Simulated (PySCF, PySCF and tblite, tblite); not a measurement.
**C5H13BGeO2: conformers and averaged spectra**

Which conformers does C5H13BGeO2 (`OB(O)C1C[CH2][GeH2][CH2]C1`) populate, and what do their averaged NMR parameters look like?

Computed with tblite 0.8.0 (tight binding) and PySCF 2.14.0 (DFT, with response routines of our own); each step states its level. Atoms count from 0 throughout.

### Step 1. The molecule as given

22 atoms, charge 0, multiplicity 1; geometry from: UFF geometry.

Bonds of the start (Å): B1–C3 1.61, B1–O2 1.46, C3–C4 1.54, C3–C8 1.56, C3–H11 1.10, C4–C5 1.53, C4–H12 1.12, C4–H13 1.12, C5–Ge6 1.93, C5–H14 1.10, C5–H15 1.11, C7–C8 1.53, C7–H18 1.10, C7–H19 1.11, C8–H20 1.11, C8–H21 1.12, Ge6–C7 1.95, Ge6–H16 1.55, Ge6–H17 1.55, O0–B1 1.48, O0–H9 0.99, O2–H10 0.98.

### Step 2. GFN2-xTB relaxation, conformer 1

The job: settings as JSON, then the geometry in Å.

```
{"job": {"xc": "GFN2-xTB", "basis": "xTB", "kind": "relax"}, "charge": 0, "multiplicity": 1}
O      2.371800    -0.824100     0.932000
B      1.925200    -0.091900    -0.269300
O      2.736400    -0.198600    -1.476800
C      0.653200     0.897900    -0.237600
C     -0.351100     0.597800    -1.365300
C     -1.045300    -0.765200    -1.281000
Ge    -2.013800    -0.880400     0.387400
C     -0.727200    -0.219400     1.692300
C     -0.017900     1.028200     1.162200
H      1.954800    -1.721600     0.843300
H      3.398600     0.523900    -1.400000
H      1.078700     1.888600    -0.451900
H     -1.131900     1.396900    -1.375200
H      0.182200     0.658400    -2.352600
H     -1.756000    -0.876100    -2.119200
H     -0.295400    -1.582600    -1.314100
H     -2.424500    -2.341800     0.703600
H     -3.243300     0.055500     0.344900
H     -0.006200    -1.023200     1.920900
H     -1.267600     0.023500     2.633000
H      0.736600     1.349200     1.912300
H     -0.767900     1.859300     1.110300
```

Launch:

```
$ OMP_NUM_THREADS=1 python ens_run.py task.json out
```

One launch serves the whole session.

What it wrote:

```text
step      E/eV     max force
  0    -779.53083    2.880
  1    -779.82428    1.767
  2    -779.94590    1.069
  3    -779.97604    0.771
  4    -780.02251    0.358
  5    -780.03319    0.306
  6    -780.05998    0.281
  7    -780.07007    0.349
  8    -780.08082    0.232
  9    -780.08549    0.171
 10    -780.09045    0.214
 11    -780.10046    0.383
 12    -780.12193    1.368
 13    -780.15863    0.930
 14    -780.29945    0.926
 15    -780.26534    3.072
 16    -780.43218    1.898
 17    -780.55912    0.789
 18    -780.63324    1.038
 19    -780.73507    1.598
 20    -780.82871    1.000
 21    -780.88006    0.536
 22    -780.90223    0.438
 23    -780.93577    0.278
 24    -780.95615    0.342
 25    -780.96788    0.769
 26    -780.98127    0.309
 27    -780.98984    0.254
 28    -780.99754    0.194
 29    -781.00285    0.167
 30    -781.00940    0.182
 31    -781.01361    0.186
 32    -781.01666    0.148
 33    -781.01941    0.135
 34    -781.02227    0.137
 35    -781.02475    0.132
 36    -781.02679    0.103
 37    -781.02865    0.109
 38    -781.03033    0.123
 39    -781.03174    0.100
 40    -781.03257    0.059
 41    -781.03304    0.036
 42    -781.03304    0.036
 43    -781.03321    0.031
 44    -781.03371    0.049
 45    -781.03394    0.043
 46    -781.03421    0.033
 47    -781.03444    0.033
 48    -781.03472    0.042
 49    -781.03499    0.043
 50    -781.03526    0.051
 51    -781.03552    0.047
 52    -781.03576    0.037
 53    -781.03599    0.032
 54    -781.03621    0.033
 55    -781.03642    0.035
 56    -781.03659    0.033
 57    -781.03674    0.029
 58    -781.03688    0.026
 59    -781.03703    0.035
 60    -781.03719    0.046
 61    -781.03736    0.041
 62    -781.03755    0.031
 63    -781.03775    0.028
 64    -781.03796    0.033
 65    -781.03814    0.036
 66    -781.03831    0.033
 67    -781.03846    0.025
 68    -781.03863    0.033
 69    -781.03881    0.042
 70    -781.03899    0.038
 71    -781.03915    0.032
 72    -781.03931    0.025
 73    -781.03948    0.025
 74    -781.03968    0.043
 75    -781.03989    0.052
 76    -781.04009    0.044
 77    -781.04030    0.037
 78    -781.04051    0.045
 79    -781.04078    0.047
 80    -781.04116    0.073
 81    -781.04171    0.087
 82    -781.04245    0.082
 83    -781.04337    0.066
 84    -781.04444    0.067
 85    -781.04564    0.080
 86    -781.04717    0.114
 87    -781.04956    0.144
 88    -781.05334    0.161
 89    -781.05730    0.184
 90    -781.03016    0.596
 91    -781.06280    0.208
 92    -781.06407    0.134
 93    -781.06741    0.113
 94    -781.07111    0.169
 95    -781.07526    0.151
 96    -781.08043    0.165
 97    -781.08632    0.186
 98    -781.09142    0.197
 99    -781.09646    0.164
100    -781.10194    0.191
101    -781.10717    0.229
102    -781.11238    0.183
103    -781.11664    0.196
104    -781.12062    0.171
105    -781.12458    0.161
106    -781.12927    0.151
107    -781.13277    0.171
108    -781.13583    0.113
109    -781.13807    0.115
110    -781.14051    0.109
111    -781.14354    0.159
112    -781.14628    0.149
113    -781.14870    0.105
114    -781.15105    0.105
115    -781.15323    0.081
116    -781.15486    0.078
117    -781.15600    0.077
118    -781.15694    0.064
119    -781.15784    0.076
120    -781.15860    0.058
121    -781.15909    0.037
122    -781.15934    0.034
123    -781.15950    0.028
124    -781.15965    0.028
125    -781.15980    0.032
126    -781.15998    0.034
127    -781.16019    0.035
128    -781.16042    0.029
129    -781.16061    0.027
130    -781.16079    0.029
131    -781.16098    0.032
132    -781.16124    0.039
133    -781.16154    0.035
134    -781.16183    0.037
135    -781.16212    0.037
136    -781.16246    0.050
137    -781.16290    0.056
138    -781.16338    0.054
139    -781.16384    0.052
140    -781.16427    0.042
141    -781.16476    0.042
142    -781.16532    0.042
143    -781.16592    0.056
144    -781.16647    0.059
145    -781.16694    0.045
146    -781.16722    0.054
147    -781.16762    0.037
148    -781.16794    0.031
149    -781.16819    0.029
150    -781.16837    0.028
151    -781.16855    0.024
152    -781.16870    0.029
153    -781.16882    0.029
154    -781.16890    0.021
155    -781.16895    0.018
156    -781.16899    0.019
157    -781.16903    0.017
158    -781.16908    0.017
159    -781.16912    0.014
160    -781.16915    0.008
161    -781.16916    0.007
162    -781.16917    0.006
163    -781.16919    0.006
164    -781.16919    0.005
165    -781.16920    0.005
166    -781.16920    0.004
167    -781.16920    0.003
```

Run time: 1.2 s. Hardware: 1 thread of Arm Neoverse V2, shared host.

Relaxing gained 1.638 eV and moved the atoms by 0.66 Å on average (rms).

**GFN2-xTB relaxation, conformer 2**

The job: settings as JSON, then the geometry in Å.

```
{"job": {"xc": "GFN2-xTB", "basis": "xTB", "kind": "relax"}, "charge": 0, "multiplicity": 1}
O      1.832200     1.290200    -0.757900
B      1.926700    -0.085900    -0.309400
O      3.253400    -0.735300    -0.273400
C      0.648900    -0.888700     0.246800
C      0.086200    -0.320500     1.586600
C     -0.550900     1.071400     1.463300
Ge    -1.965300     1.051100     0.144100
C     -1.180900     0.070300    -1.326400
C     -0.430400    -1.172500    -0.817000
H      1.738200     1.226900    -1.737200
H      3.319400    -1.174200    -1.162000
H      1.048300    -1.901300     0.524800
H     -0.679200    -1.021300     1.991900
H      0.908400    -0.272400     2.330000
H     -0.977400     1.376200     2.448800
H      0.210600     1.828200     1.190900
H     -2.360600     2.487400    -0.275200
H     -3.180400     0.258100     0.708700
H     -0.510600     0.735800    -1.891700
H     -1.997000    -0.251800    -2.007400
H      0.030000    -1.673600    -1.683600
H     -1.179900    -1.878600    -0.395500
```

What it wrote:

```text
step      E/eV     max force
  0    -779.41987    2.956
  1    -779.71937    1.825
  2    -779.84277    0.999
  3    -779.87952    0.854
  4    -779.94542    0.710
  5    -779.97884    0.767
  6    -780.08100    1.425
  7    -780.16177    1.245
  8    -780.29156    0.905
  9    -780.32489    1.350
 10    -780.33924    2.174
 11    -780.40911    0.575
 12    -780.44612    0.593
 13    -780.55869    1.251
 14    -780.61701    0.655
 15    -780.67192    0.787
 16    -780.70901    0.497
 17    -780.75723    0.427
 18    -780.80116    0.470
 19    -780.82992    0.402
 20    -780.85661    0.464
 21    -780.87026    0.955
 22    -780.89374    0.301
 23    -780.90981    0.240
 24    -780.92245    0.240
 25    -780.93074    0.208
 26    -780.93671    0.152
 27    -780.94058    0.138
 28    -780.94277    0.134
 29    -780.94504    0.130
 30    -780.94766    0.133
 31    -780.95083    0.140
 32    -780.95471    0.156
 33    -780.95922    0.171
 34    -780.96371    0.134
 35    -780.96753    0.131
 36    -780.97091    0.120
 37    -780.97454    0.156
 38    -780.97842    0.170
 39    -780.98194    0.115
 40    -780.98460    0.115
 41    -780.98647    0.083
 42    -780.98795    0.109
 43    -780.98919    0.077
 44    -780.99018    0.081
 45    -780.99105    0.082
 46    -780.99184    0.095
 47    -780.99251    0.070
 48    -780.99308    0.049
 49    -780.99364    0.047
 50    -780.99429    0.067
 51    -780.99496    0.063
 52    -780.99555    0.051
 53    -780.99604    0.044
 54    -780.99655    0.062
 55    -780.99713    0.078
 56    -780.99771    0.061
 57    -780.99816    0.040
 58    -780.99852    0.043
 59    -780.99894    0.059
 60    -780.99951    0.068
 61    -781.00022    0.055
 62    -781.00099    0.061
 63    -781.00178    0.066
 64    -781.00272    0.085
 65    -781.00389    0.091
 66    -781.00527    0.079
 67    -781.00675    0.085
 68    -781.00843    0.096
 69    -781.01089    0.144
 70    -781.01545    0.218
 71    -781.02251    0.317
 72    -781.02982    0.360
 73    -781.03654    0.399
 74    -781.04942    0.279
 75    -781.05653    0.224
 76    -781.06457    0.210
 77    -781.07349    0.218
 78    -781.08424    0.227
 79    -781.08876    0.159
 80    -781.09253    0.118
 81    -781.09492    0.131
 82    -781.09697    0.111
 83    -781.09854    0.093
 84    -781.10004    0.075
 85    -781.10105    0.086
 86    -781.10236    0.110
 87    -781.10351    0.089
 88    -781.10439    0.057
 89    -781.10489    0.045
 90    -781.10521    0.030
 91    -781.10521    0.030
 92    -781.10534    0.027
 93    -781.10564    0.034
 94    -781.10574    0.036
 95    -781.10593    0.026
 96    -781.10606    0.024
 97    -781.10622    0.026
 98    -781.10635    0.028
 99    -781.10646    0.020
100    -781.10653    0.019
101    -781.10661    0.025
102    -781.10671    0.030
103    -781.10682    0.031
104    -781.10690    0.018
105    -781.10695    0.017
106    -781.10698    0.014
107    -781.10701    0.019
108    -781.10705    0.015
109    -781.10709    0.015
110    -781.10712    0.014
111    -781.10715    0.014
112    -781.10719    0.015
113    -781.10722    0.016
114    -781.10726    0.015
115    -781.10728    0.011
116    -781.10730    0.010
117    -781.10733    0.012
118    -781.10735    0.015
119    -781.10737    0.011
120    -781.10738    0.006
121    -781.10739    0.006
122    -781.10740    0.009
123    -781.10741    0.011
124    -781.10742    0.009
125    -781.10744    0.012
126    -781.10746    0.011
127    -781.10747    0.009
128    -781.10749    0.008
129    -781.10750    0.008
130    -781.10751    0.009
131    -781.10753    0.009
132    -781.10754    0.008
133    -781.10755    0.007
134    -781.10756    0.008
135    -781.10757    0.007
136    -781.10758    0.008
137    -781.10759    0.006
138    -781.10759    0.006
139    -781.10760    0.010
140    -781.10761    0.013
141    -781.10762    0.010
142    -781.10763    0.004
143    -781.10763    0.004
```

Wall time 1 s (1 thread of Arm Neoverse V2, shared host).

Relaxing gained 1.688 eV and moved the atoms by 0.63 Å on average (rms).

(Continued in part 2 of 3.)
